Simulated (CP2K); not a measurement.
# CH7NOSi (SMILES OCN[SiH3]): B3LYP/6-31G(d) (spherical functions)

Aim: the energy change on altering one bond length of CH7NOSi at B3LYP/6-31G* (spherical functions), from 2 runs. 

The calculation is run with CP2K 2026.2.

4 further runs of the same task are left out: 1 that didn't finish, 3 set aside as unsound or not needed. Runs told in other sessions of the task aren't counted.

## 1. Starting point

CH7NOSi has 11 atoms, charge 0, and is taken as a singlet. As SMILES, `OCN[SiH3]`. Geometry: relaxed at PBE0-D4/def2-TZVP. This is one conformer, not always the lowest.

Bond lengths: O1–C2 1.405 Å, C2–N3 1.432 Å, N3–Si4 1.720 Å, O1–H5 0.962 Å, C2–H6 1.095 Å, C2–H7 1.100 Å, N3–H8 1.009 Å, Si4–H9 1.487 Å, Si4–H10 1.492 Å, Si4–H11 1.485 Å. Some angles: O1–C2–N3 112.6°, C2–N3–Si4 124.6°, O1–C2–H6 104.7°, O1–C2–H7 111.2°, N3–C2–H6 112.6°, N3–C2–H7 107.8°, C2–O1–H5 107.2°, C2–N3–H8 113.6°, Si4–N3–H8 119.4°, N3–Si4–H9 108.0°.

## 2. A single-point energy at B3LYP/6-31G(d) (spherical functions)

calc.inp reads:

```
&GLOBAL
  PROJECT_NAME calc
  RUN_TYPE ENERGY
  PRINT_LEVEL MEDIUM
&END

&FORCE_EVAL
  METHOD Quickstep
  &DFT
    BASIS_SET_FILE_NAME ./6_31gs.basis
    POTENTIAL_FILE_NAME POTENTIAL
    ! Quickstep
    &QS
      METHOD GAPW
      EPS_DEFAULT 1.0E-10
    &END
    ! plane-wave cutoff in Ry
    &MGRID
      CUTOFF 280
      REL_CUTOFF 50
      NGRIDS 4
    &END
    ! isolated system
    &POISSON
      PERIODIC NONE
      POISSON_SOLVER MULTIPOLE
    &END
    &SCF
      SCF_GUESS ATOMIC
      EPS_SCF 1.0E-07
      MAX_SCF 80
      ADDED_MOS 5
      &DIAGONALIZATION
        ALGORITHM STANDARD
      &END
      &MIXING
        METHOD DIRECT_P_MIXING
        ALPHA 0.4
      &END
    &END
    ! exchange and correlation
    &XC
      &XC_FUNCTIONAL
        &HYB_GGA_XC_B3LYP
        &END
      &END
      &HF
        FRACTION 0.2
        &SCREENING
          EPS_SCHWARZ 1.0E-10
        &END
        &MEMORY
          MAX_MEMORY 1050
        &END
      &END
    &END
    ! extra output
    &PRINT
      &MOMENTS
        PERIODIC F
        REFERENCE COM
        MAX_MOMENT 1
      &END
      &MO ON
        ENERGIES T
        OCCUPATION_NUMBERS T
        NDIGITS 6
        &EACH
          QS_SCF 0
        &END
        ADD_LAST NUMERIC
      &END
      &LOWDIN ON
      &END
      &HIRSHFELD OFF
      &END
    &END
  &END
  ! structure
  &SUBSYS
    &CELL
      ABC 10.9 11.5 10.4
      PERIODIC NONE
    &END
    &COORD
      O     -1.208000     1.808500    -0.668400
      C     -0.009800     1.197800    -0.260600
      N      0.021500    -0.204300    -0.552200
      Si     0.472500    -1.425900     0.571200
      H     -1.930700     1.291100    -0.299300
      H      0.776900     1.753100    -0.781300
      H      0.150800     1.320600     0.820400
      H      0.033200    -0.410500    -1.539700
      H     -0.212700    -1.140500     1.860100
      H      1.934400    -1.515500     0.858100
      H      0.037100    -2.731600     0.012700
    &END
    &TOPOLOGY
      &CENTER_COORDINATES
      &END
    &END
    &KIND O
      BASIS_SET 6-31Gs
      POTENTIAL ALL
      LEBEDEV_GRID 194
      RADIAL_GRID 100
    &END
    &KIND C
      BASIS_SET 6-31Gs
      POTENTIAL ALL
      LEBEDEV_GRID 194
      RADIAL_GRID 100
    &END
    &KIND N
      BASIS_SET 6-31Gs
      POTENTIAL ALL
      LEBEDEV_GRID 194
      RADIAL_GRID 100
    &END
    &KIND Si
      BASIS_SET 6-31Gs
      POTENTIAL ALL
      LEBEDEV_GRID 194
      RADIAL_GRID 100
    &END
    &KIND H
      BASIS_SET 6-31Gs
      POTENTIAL ALL
      LEBEDEV_GRID 194
      RADIAL_GRID 100
    &END
  &END
&END
```

Launch:

```sh
$ OMP_NUM_THREADS=1 cp2k.psmp calc.inp > calc.out
```

Output, shortened:

```text
CP2K| version string:                                       CP2K version 2026.2
[...]
 GLOBAL| Method name                                                        CP2K
[...]
 GLOBAL| Run type                                                         ENERGY
[...]
 DFT| Spin restricted Kohn-Sham (RKS) calculation                            RKS
 DFT| Multiplicity                                                             1
[...]
 DFT| Charge                                                                   0
[...]
 FUNCTIONAL| HYB_GGA_XC_B3LYP:
[...]
 QS| Method:                                                                GAPW
[...]
 QS| Density cutoff [a.u.]:                                                140.0
[...]
 QS| Relative density cutoff [a.u.]:                                        25.0
[...]
                             - Atoms:                                         11
[...]
                             - Spherical basis functions:                     74
[...]
 Number of electrons:                                                         42
[...]
     1 P_Mix/Diag. 0.40E+00   16.7     0.50713330      -462.4110788011 -4.62E+02
[...]
    15 DIIS/Diag.  0.28E-07    5.1     0.00000002      -461.7759505964  3.98E-13
  *** SCF run converged in    15 steps ***
[...]
  Overlap energy of the core charge distribution:               0.00000187742413
  Self energy of the core charge distribution:               -285.35616854691767
  Core Hamiltonian energy:                                   -179.09051933581944
  Hartree energy:                                              86.93138546194267
  Exchange-correlation energy:                                -13.32623397041195
  Hartree-Fock Exchange energy:                                -8.58893126684515
[...]
                     Mulliken Population Analysis
 #  Atom  Element  Kind  Atomic population                           Net charge
       1     O        1          8.616966                             -0.616966
       2     C        2          5.889589                              0.110411
       3     N        3          7.683893                             -0.683893
       4     Si       4         13.536995                              0.463005
       5     H        5          0.607767                              0.392233
       6     H        5          0.855240                              0.144760
       7     H        5          0.873883                              0.126117
       8     H        5          0.674218                              0.325782
       9     H        5          1.087064                             -0.087064
      10     H        5          1.094643                             -0.094643
      11     H        5          1.079741                             -0.079741
 # Total charge                             42.000000                 -0.000000
[...]
  Dipole moment [Debye]
    X=  0.1129027E+00 Y= -0.8864044E+00 Z= -0.1965454E-01  Total=      0.8937819
 ENERGY| Total FORCE_EVAL ( QS ) energy [hartree]           -461.775950596429198
[...]
```

It took 1.8 min on 1 thread of Intel Xeon Platinum 8175M at 2.50GHz (Skylake/Cascade Lake), shared host; peak memory 0.79 GiB.

## 3. The distorted shape

molecule.xyz reads:

```xyz
11

O     -1.213850     1.911600    -0.174650
C     -0.015650     1.300900     0.233150
N      0.015650    -0.101200    -0.058450
Si     0.466650    -1.322800     1.064950
H     -1.936550     1.394200     0.194450
H      0.771050     1.856200    -0.287550
H      0.144950     1.423700     1.314150
H      0.033200    -0.410500    -1.539700
H     -0.218550    -1.037400     2.353850
H      1.928550    -1.412400     1.351850
H      0.031250    -2.628500     0.506450
```

qs.inp reads:

```
&GLOBAL
  PROJECT_NAME qs
  RUN_TYPE ENERGY
  PRINT_LEVEL MEDIUM
&END

&FORCE_EVAL
  METHOD QS
  &DFT
    BASIS_SET_FILE_NAME ./6_31gs.basis
    POTENTIAL_FILE_NAME POTENTIAL
    &QS
      METHOD GAPW
      EPS_DEFAULT 1.0E-10
    &END
    &MGRID
      CUTOFF 280
      REL_CUTOFF 50
      NGRIDS 4
    &END
    &POISSON
      PERIODIC NONE
      POISSON_SOLVER MULTIPOLE
    &END
    &SCF
      SCF_GUESS ATOMIC
      EPS_SCF 1.0E-07
      MAX_SCF 100
      ADDED_MOS 10
      &DIAGONALIZATION
        ALGORITHM STANDARD
      &END
      &MIXING
        METHOD DIRECT_P_MIXING
        ALPHA 0.4
      &END
    &END
    &XC
      &XC_FUNCTIONAL
        &HYB_GGA_XC_B3LYP
        &END
      &END
      &HF
        FRACTION 0.2
        &SCREENING
          EPS_SCHWARZ 1.0E-10
        &END
        &MEMORY
          MAX_MEMORY 1050
        &END
      &END
    &END
    &PRINT
      &MOMENTS
        PERIODIC F
        REFERENCE COM
        MAX_MOMENT 1
      &END
      &MO ON
        ENERGIES T
        OCCUPATION_NUMBERS T
        NDIGITS 6
        &EACH
          QS_SCF 0
        &END
        ADD_LAST NUMERIC
      &END
      &LOWDIN ON
      &END
      &HIRSHFELD OFF
      &END
    &END
  &END
  &SUBSYS
    &CELL
      ABC 10.9 11.5 10.9
      PERIODIC NONE
    &END
    &TOPOLOGY
      COORD_FILE_NAME molecule.xyz
      COORD_FILE_FORMAT XYZ
      &CENTER_COORDINATES
      &END
    &END
    &KIND O
      BASIS_SET 6-31Gs
      POTENTIAL ALL
      LEBEDEV_GRID 194
      RADIAL_GRID 100
    &END
    &KIND C
      BASIS_SET 6-31Gs
      POTENTIAL ALL
      LEBEDEV_GRID 194
      RADIAL_GRID 100
    &END
    &KIND N
      BASIS_SET 6-31Gs
      POTENTIAL ALL
      LEBEDEV_GRID 194
      RADIAL_GRID 100
    &END
    &KIND Si
      BASIS_SET 6-31Gs
      POTENTIAL ALL
      LEBEDEV_GRID 194
      RADIAL_GRID 100
    &END
    &KIND H
      BASIS_SET 6-31Gs
      POTENTIAL ALL
      LEBEDEV_GRID 194
      RADIAL_GRID 100
    &END
  &END
&END
```

Launch:

```sh
$ OMP_NUM_THREADS=1 cp2k.psmp -i qs.inp > qs.out 2>&1
```

Output, shortened:

```text
CP2K| version string:                                       CP2K version 2026.2
[...]
 GLOBAL| Method name                                                        CP2K
[...]
 GLOBAL| Run type                                                         ENERGY
[...]
 DFT| Spin restricted Kohn-Sham (RKS) calculation                            RKS
 DFT| Multiplicity                                                             1
[...]
 DFT| Charge                                                                   0
[...]
 FUNCTIONAL| HYB_GGA_XC_B3LYP:
[...]
 QS| Method:                                                                GAPW
[...]
 QS| Density cutoff [a.u.]:                                                140.0
[...]
 QS| Relative density cutoff [a.u.]:                                        25.0
[...]
                             - Atoms:                                         11
[...]
                             - Spherical basis functions:                     74
[...]
 Number of electrons:                                                         42
[...]
     1 P_Mix/Diag. 0.40E+00   11.4     0.50209410      -462.2065726799 -4.62E+02
[...]
    15 DIIS/Diag.  0.12E-06    5.1     0.00000008      -461.6958337350 -2.84E-12
  *** SCF run converged in    15 steps ***
[...]
  Overlap energy of the core charge distribution:               0.00000166134059
  Self energy of the core charge distribution:               -285.35616854691767
  Core Hamiltonian energy:                                   -179.46295943717917
  Hartree energy:                                              87.27264312186792
  Exchange-correlation energy:                                -13.21858416752150
  Hartree-Fock Exchange energy:                                -8.55460458973232
[...]
  Dipole moment [Debye]
    X=  0.1195585E+00 Y= -0.7443458E+00 Z=  0.8611902E-01  Total=      0.7587894
 ENERGY| Total FORCE_EVAL ( QS ) energy [hartree]           -461.695833735004499
[...]
```

Run time: 83 s. Hardware: 1 thread of Intel Xeon Platinum 8175M at 2.50GHz (Skylake/Cascade Lake), shared host; peak memory 0.85 GiB.

## 4. Summary of results

At B3LYP/6-31G* (spherical functions):

```
                                                         quantity          value
                                        first shape: total energy  -461.77595 Eh
                                       first shape: dipole moment         0.89 D
                                         first shape: HOMO energy       -6.70 eV
                                         first shape: LUMO energy        0.70 eV
                                       first shape: HOMO–LUMO gap        7.40 eV
                                    distorted shape: total energy  -461.69583 Eh
                                   distorted shape: dipole moment         0.76 D
                                     distorted shape: HOMO energy       -6.60 eV
                                     distorted shape: LUMO energy       -1.43 eV
                                   distorted shape: HOMO–LUMO gap        5.17 eV
energy change with the N3–H8 bond stretched from 1.009 to 1.513 Å       2.180 eV
```

**Reading.** With the N3–H8 bond stretched from 1.009 to 1.513 Å the energy rises by 2.18 eV (50 kcal/mol). The first shape isn't relaxed at this level, so the change isn't measured from a minimum.
